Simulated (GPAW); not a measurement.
Write an ASE script for GPAW 26.7.0 that does the following.

* Task: single point
* Functional: PBEsol
* Potentials or basis: PAW data sets generated in the run's folder for this functional
* Cutoff: 800 eV
* Basis: pw
* k mesh: 6 × 6 × 6
* Occupations: fermi-dirac, width 0.05 eV
* Spin: no spin polarisation
* Maxiter: 150

MgO2:

```xyz
12
Lattice="4.8286 0.0000 0.0000 0.0000 4.8286 0.0000 0.0000 0.0000 4.8286" Properties=species:S:1:pos:R:3 pbc="T T T"
Mg    0.0000    0.0000    0.0000
Mg    2.4143    0.0000    2.4143
Mg    2.4143    2.4143    0.0000
Mg    0.0000    2.4143    2.4143
O     2.8461    4.3968    0.4318
O     4.3968    0.4318    2.8461
O     0.4318    2.8461    4.3968
O     1.9825    1.9825    1.9825
O     2.8461    2.8461    2.8461
O     4.3968    1.9825    0.4318
O     0.4318    4.3968    1.9825
O     1.9825    0.4318    4.3968
```

The cell is a database's computed one.

One way to write it, as run:

run.py

```python
from ase import Atoms
from ase.dft.bandgap import bandgap
from ase.io import write
from ase.units import GPa
from gpaw import GPAW, PW, setup_paths

setup_paths.insert(0, '.')

atoms = Atoms(['Mg', 'Mg', 'Mg', 'Mg', 'O', 'O', 'O', 'O', 'O', 'O', 'O', 'O'],
              cell=[[4.82861247, 0.0, 0.0],
                    [0.0, 4.82861247, 0.0],
                    [0.0, 0.0, 4.82861247]],
              scaled_positions=[[0.0, 0.0, 0.0],
                                [0.5, 0.0, 0.5],
                                [0.5, 0.5, 0.0],
                                [0.0, 0.5, 0.5],
                                [0.58942444, 0.91057556, 0.08942444],
                                [0.91057556, 0.08942444, 0.58942444],
                                [0.08942444, 0.58942444, 0.91057556],
                                [0.41057556, 0.41057556, 0.41057556],
                                [0.58942444, 0.58942444, 0.58942444],
                                [0.91057556, 0.41057556, 0.08942444],
                                [0.08942444, 0.91057556, 0.41057556],
                                [0.41057556, 0.08942444, 0.91057556]],
              pbc=True)

calc = GPAW(mode=PW(800),
            xc='PBEsol',
            kpts={'size': (6, 6, 6), 'gamma': True},
            occupations={'name': 'fermi-dirac', 'width': 0.05},
            nbands=71,
            convergence={'density': 1e-05, 'energy': 1e-05},
            maxiter=150,
            txt='gpaw.txt')
atoms.calc = calc
energy = atoms.get_potential_energy()
forces = atoms.get_forces()
stress = atoms.get_stress()
calc.write('gs.gpw')
write('result.traj', atoms)
print(f'Energy: {energy:.6f} eV')
print('Forces (eV/A):')
print(forces.round(4))
print('Stress (GPa):', (stress / GPa).round(3))
print('Fermi level:', round(calc.get_fermi_level(), 4), 'eV')
print(f'Gap: {bandgap(calc)[0]:.4f} eV, direct: {bandgap(calc, direct=True)[0]:.4f} eV')
```

Potentials or basis: PAW data sets generated in the run's folder for this functional, pw.

The run is started by

```console
$ gpaw-setup -f PBEsol Mg O
$ OMP_NUM_THREADS=1 python run.py
```

Results of the run:

* Pressure: 0.9 GPa
* Largest force: 0.372 eV/Å
* Band gap on the k mesh: 3.89 eV, indirect (least direct gap 4.02 eV)

Wall time 2.9 min on 1 thread of Intel(R) Xeon(R) Platinum 8375C CPU @ 2.90GHz (Ice Lake), with other jobs on the host, peak memory 0.55 GiB.
